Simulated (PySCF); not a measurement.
# C₃H₁₀AsBO: NMR shifts, electronic excitations and K edges in gas and solvents, part 2 of 2

PySCF 2.14.0. Atoms count from 0. The steps go on from the part before.

### 7 TDDFT and polarisability: PBE0/def2-SVPD in methanol

The job: settings as JSON, then the geometry in Å.

```
{"job": {"kind": "uv", "xc": "PBE0", "basis": "def2-SVPD", "solvent": "methanol", "nstates": 6, "ntriplets": 0}, "charge": 0, "multiplicity": 1}
C      3.149417     0.322275     0.027967
C      2.328731    -0.411151    -0.728024
C      0.862522    -0.200741    -0.848208
As    -0.246927    -1.629268    -0.033128
B     -3.384533     1.169225     0.962126
O     -2.464304     0.852185     0.036356
H      4.218351     0.102667     0.084607
H      2.781272     1.168943     0.616581
H      2.742723    -1.251804    -1.299571
H      0.539686    -0.162718    -1.901544
H      0.535335     0.737621    -0.374907
H      0.403838    -2.802788    -0.751243
H      0.591529    -1.807770     1.222633
H     -3.851195     0.320067     1.694667
H     -3.719841     2.330097     1.026721
H     -2.226626    -0.089363     0.024330
```

With the program's defaults for keys left out, this is: TDDFT PBE0/def2-SVPD, vertical, IEF-PCM methanol (non-equilibrium linear response), core orbitals frozen in the response.

Log:

```text
coarse grid: 57952 points
cycle   1  E = -2455.2425461840  dE = -5.437e-01  |g| = 6.333e-01  |ddm| = 5.041e+00
cycle   2  E = -2455.1418571438  dE =  1.007e-01  |g| = 9.582e-01  |ddm| = 1.465e+00
cycle   3  E = -2455.3207667395  dE = -1.789e-01  |g| = 9.652e-02  |ddm| = 7.934e-01
cycle   4  E = -2455.3225407632  dE = -1.774e-03  |g| = 3.028e-02  |ddm| = 1.282e-01
cycle   5  E = -2455.3227609531  dE = -2.202e-04  |g| = 6.722e-03  |ddm| = 5.334e-02
cycle   6  E = -2455.3227735174  dE = -1.256e-05  |g| = 1.662e-03  |ddm| = 1.154e-02
cycle   7  E = -2455.3227741281  dE = -6.107e-07  |g| = 4.363e-04  |ddm| = 2.837e-03
final grid: 122840 points
cycle   8  E = -2455.3227409060  dE = -6.465e-08  |g| = 5.600e-04  |ddm| = 9.481e-03
cycle   9  E = -2455.3227408367  dE =  6.929e-08  |g| = 7.752e-04  |ddm| = 1.887e-03
cycle  10  E = -2455.3227409847  dE = -1.480e-07  |g| = 8.451e-05  |ddm| = 9.651e-04
cycle  11  E = -2455.3227409866  dE = -1.862e-09  |g| = 9.721e-06  |ddm| = 1.303e-04
cycle  12  E = -2455.3227409866  dE = -1.546e-11  |g| = 3.745e-06  |ddm| = 2.565e-05
converged SCF energy = -2455.3227409866

Static polarisability (au): isotropic 132.454, principal 113.569 128.673 155.121

Singlet excitations
state   eV       nm        f      main configurations
  1   5.7570    215.4   0.00687   H->L 0.96
  2   5.9300    209.1   0.27240   H->L+1 0.79, H->L+2 0.15
  3   6.1637    201.2   0.34482   H->L+2 0.80, H->L+1 0.13
  4   6.3851    194.2   0.00023   H-2->L 0.80, H-1->L 0.15
  5   6.4758    191.5   0.04309   H->L+3 0.95
  6   6.8887    180.0   0.10817   H-1->L+1 0.53, H->L+4 0.16, H-1->L+2 0.11
```

Wall time 31 s (1 thread, shared host).

Key values: HOMO -6.88 eV, LUMO -0.38 eV; lowest singlet 5.76 eV.

### 8 Core excitations: BHandHLYP/def2-SVPD+aug-pcX-1+pcseg-1

Settings changed since step 7:

```diff
@@ -1,2 +1,2 @@
-{"job": {"kind": "uv", "xc": "PBE0", "basis": "def2-SVPD", "solvent": "methanol", "nstates": 6, "ntriplets": 0}, "charge": 0, "multiplicity": 1}
+{"job": {"kind": "xas", "xc": "BHandHLYP", "basis": {"default": "aug-pcX-1", "H": "pcseg-1", "As": "def2-SVPD"}}, "charge": 0, "multiplicity": 1}
 C      3.149417     0.322275     0.027967
```

Method: core-valence-separated TDA BHandHLYP/aug-pcX-1 H:pcseg-1 As:def2-SVPD, K edges, non-relativistic, gas phase.

Log:

```text
coarse grid: 57952 points
cycle   1  E = -2455.7570057378  dE = -4.668e-01  |g| = 6.041e-01  |ddm| = 4.077e+00
cycle   2  E = -2455.7448614351  dE =  1.214e-02  |g| = 7.031e-01  |ddm| = 1.097e+00
cycle   3  E = -2455.8297819525  dE = -8.492e-02  |g| = 5.877e-02  |ddm| = 5.629e-01
cycle   4  E = -2455.8304077603  dE = -6.258e-04  |g| = 2.508e-02  |ddm| = 8.335e-02
cycle   5  E = -2455.8305445026  dE = -1.367e-04  |g| = 4.712e-03  |ddm| = 3.241e-02
cycle   6  E = -2455.8305502569  dE = -5.754e-06  |g| = 8.836e-04  |ddm| = 7.131e-03
final grid: 122840 points
cycle   7  E = -2455.8305159201  dE = -1.162e-07  |g| = 8.926e-04  |ddm| = 4.089e-03
cycle   8  E = -2455.8305158741  dE =  4.608e-08  |g| = 9.950e-04  |ddm| = 1.872e-03
cycle   9  E = -2455.8305160913  dE = -2.172e-07  |g| = 8.733e-05  |ddm| = 9.635e-04
cycle  10  E = -2455.8305160930  dE = -1.711e-09  |g| = 1.693e-05  |ddm| = 1.123e-04
cycle  11  E = -2455.8305160931  dE = -1.583e-10  |g| = 6.777e-06  |ddm| = 5.170e-05
converged SCF energy = -2455.8305160931

B K edge
   eV          f      from atoms
  186.993   0.08486   B4
  191.139   0.00971   B4
  191.778   0.00211   B4
  191.866   0.01512   B4
  192.073   0.00664   B4
  192.336   0.00299   B4
  192.674   0.00200   B4
  192.927   0.00064   B4

C K edge
   eV          f      from atoms
  282.572   0.05668   C0
  282.809   0.06320   C1
  284.955   0.03537   C2
  285.684   0.00897   C0
  285.929   0.01613   C1
  286.016   0.01021   C2
  286.095   0.02674   C0
  286.479   0.01651   C2
  286.603   0.02564   C2
  286.658   0.00279   C0
  286.906   0.00358   C1
  286.970   0.00467   C0
  287.039   0.00511   C2
  287.171   0.00116   C0
  287.217   0.00091   C1
  287.264   0.00456   C2

O K edge
   eV          f      from atoms
  531.420   0.02663   O5
  533.086   0.01578   O5
  534.627   0.00471   O5
  534.707   0.00076   O5
  534.941   0.00423   O5
  535.404   0.00126   O5
  535.530   0.00109   O5
  535.642   0.00240   O5
```

It took 29 s on 1 thread, shared host.

### 9 Run by run: NMR shifts

Shifts (ppm) of some atoms, chosen among heavy atoms and hydrogens apart, with basis size and wall time:

```
                             run     C1     C0    C2   H15    H8  As3     O5  functions  time
PBE0/pcSseg-1 in dichloromethane  151.7  119.7  26.7  8.60  6.31  323  238.4        176  27 s
       PBE0/pcSseg-1 in methanol  152.2  119.6  26.8  8.66  6.34  324  238.7        176  25 s
```

The continuum's effect on the ground state:

```
        solvent      ε  polarisation energy (Eh)  μ (D)
dichloromethane   8.93                   -0.0059   2.54
       methanol  32.61                   -0.0069   2.57
```

### 10 Comparing the runs: electronic excitations

Excitations and ground-state properties, with basis size and wall time:

```
                              run  lowest singlet (eV)  brightest (eV)      f  gap (eV)  α (Å³)  μ (D)  functions  time
                   PBE0/def2-SVPD                 5.95            6.26  0.393      6.78   14.22   2.15        221  40 s
PBE0/def2-SVPD in dichloromethane                 5.79            6.15  0.365      6.53   18.71   2.42        221  32 s
       PBE0/def2-SVPD in methanol                 5.76            6.16  0.345      6.50   19.63   2.46        221  31 s
```

The continuum's effect on the ground state:

```
        solvent      ε  polarisation energy (Eh)  μ (D)
dichloromethane   8.93                   -0.0058   2.42
       methanol  32.61                   -0.0067   2.46
```

### 11 Summary of results

The summary covers parts 1 to 2.

| quantity | value |
| --- | --- |
| point group | C1 |
| rotational constants (main isotopes) | 2.68, 0.94, 0.74 GHz |
| ¹³C shifts against TMS (PBE0/pcSseg-1, dichloromethane) | 151.7, 119.7, 26.7 ppm |
| ¹H shifts against TMS (PBE0/pcSseg-1, dichloromethane) | 8.60, 6.31, 5.38, 5.26, 5.20, 5.09, 3.67, 3.02, 2.38, 2.23 ppm |
| ⁷⁵As shifts against AsH3 (PBE0/pcSseg-1, dichloromethane) | 323 ppm |
| ¹¹B shifts against BF3·OEt2 (PBE0/pcSseg-1, dichloromethane) | 47.9 ppm |
| ¹⁷O shifts against H2O (PBE0/pcSseg-1, dichloromethane) | 238.4 ppm |
| lowest singlet (PBE0/def2-SVPD) | 5.95 eV (209 nm), f = 0.090 |
| brightest single state of those computed | state 3, 6.26 eV, f = 0.393 |
| B K edge | first line 186.99 eV, strongest 186.99 eV (f = 0.085) |
| C K edge | first line 282.57 eV, strongest 282.81 eV (f = 0.063) |
| O K edge | first line 531.42 eV, strongest 531.42 eV (f = 0.027) |
| range of the shift of As3 | 323 to 324 ppm |
| range of the lowest singlet | 5.76 to 5.95 eV |

**Reading.** The structure rearranged or came apart on optimisation; the results belong to the end geometry, not to the formula as drawn. Shifts at one fixed geometry are not the observed spectrum, which averages over the motion. At PBE0/pcSseg-1: The widest tensor belongs to As3: span 475 ppm, with a paramagnetic part of -1287 ppm. Absolute edge energies from this method are off by several eV; spacings are better. Across the 2 runs the shift of As3 moves most, between 323 (PBE0/pcSseg-1 in dichloromethane) and 324 ppm (PBE0/pcSseg-1 in methanol). Most of that comes from the computed reference, not from the atom's own shielding. The continuum holds electrostatics alone: no hydrogen bonds to the solvent, and the gas-phase geometry is kept. The lowest singlet runs from 5.76 eV (PBE0/def2-SVPD in methanol) to 5.95 eV (PBE0/def2-SVPD), while the orbital gap spans 6.50 to 6.78 eV. The lowest state need not be the same one in every run. Spin-orbit coupling is left out, which matters for shieldings and couplings at and beside the heavy atoms.
